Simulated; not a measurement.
**NiO2: a line through an energy map**

Computed with an electronic-structure code (DFT PBE+D3(BJ), scalar-relativistic, plane waves, PAW, unless a step's input says otherwise).

### 1 Starting point

Symmetry: R-3m, No. 166, trigonal system. The conventional cell has a = 2.810 Å, b = 2.810 Å, c = 14.437 Å, α = 90.00°, β = 90.00°, γ = 120.00°. Ni (site symmetry -3m) has 6 O at 1.88 Å as nearest neighbours. O (site symmetry 3m) is surrounded by 3 Ni at 1.88 Å.

Structure file:

```
CELL_PARAMETERS angstrom
1.40518 0.81128 4.81238
-1.40518 0.81128 4.81238
0.00000 -1.62257 4.81238
ATOMIC_POSITIONS crystal
Ni 0.00000 0.00000 0.00000
O 0.60126 0.60126 0.60126
O 0.39874 0.39874 0.39874
```

It goes back to a database entry, which need not be the stable form.

It is the result of an earlier relaxation at this level (volume 10.97 Å³/atom; gap on the mesh: 1.00 eV).

### 2 What is varied

Gamma surface: rigid slide across a plane, one fault a cell; the plane is (1 0 1) of the conventional cell, and the faces at the cut hold O and Ni.

First coordinate, slide along a1: 8 values from 0.000 to 0.875, periodic. Second coordinate, slide along a2: 8 values from 0.000 to 0.875, periodic.

Nothing else is relaxed (rigid halves, spacing across the cut fixed). Energies count from the perfect crystal. Points are written as (first, second).

The two vectors of the plane (Å): (1.405, -2.434, 0.000); (1.405, -0.811, -4.812).

### 3 Grid point (0/8, 4/8) of the map's two axes

File input.yaml:

```yaml
crystal:
  lattice:
    - [1.4051844765, -2.4338509074, 0.0]
    - [1.4051844765, -0.8112836358, -4.8123793364]
    - [9.1336990975, 4.4620599967, -2.4061896682]
  atoms:
    - { symbol: Ni, position: [0.0, -0.399925, 0.79985] }
    - { symbol: Ni, position: [0.5, -0.024925, 0.04985] }
    - { symbol: Ni, position: [0.0, -0.149925, 0.29985] }
    - { symbol: Ni, position: [0.5, -0.274925, 0.54985] }
    - { symbol: O, position: [0.9018938582, -0.2788705378, 0.950165643] }
    - { symbol: O, position: [0.4018938581, 0.0961294622, 0.200165643] }
    - { symbol: O, position: [0.9018938581, -0.0288705378, 0.450165643] }
    - { symbol: O, position: [0.4018938581, -0.1538705378, 0.700165643] }
    - { symbol: O, position: [0.5981061418, 0.3540205378, 0.899534357] }
    - { symbol: O, position: [0.0981061418, 0.7290205378, 0.149534357] }
    - { symbol: O, position: [0.5981061418, 0.6040205378, 0.399534357] }
    - { symbol: O, position: [0.0981061419, 0.4790205378, 0.649534357] }
basis:
  ecutwfc: 520.0
kpoints:
  mp_grid: { grid: [10, 6, 3] }
hamiltonian:
  xc: pbe
  dispersion: d3bj
scf:
  occupations: { method: fermi_dirac, width: 0.05 }
output:
  forces: true
  stress: true
  eigenvalues: true
```

The run is started by

```sh
> dft run input.yaml --threads 2 --pin off --max-ram 4096MiB --backend cpu --events-out ev --progress --plain --runs-dir out
```

**Question.** How long does this run take on 2 threads of Intel Xeon 6975P-C (Granite Rapids), shared host, and how much memory does it need?

About 40 s, with a peak of 1.1 GiB.
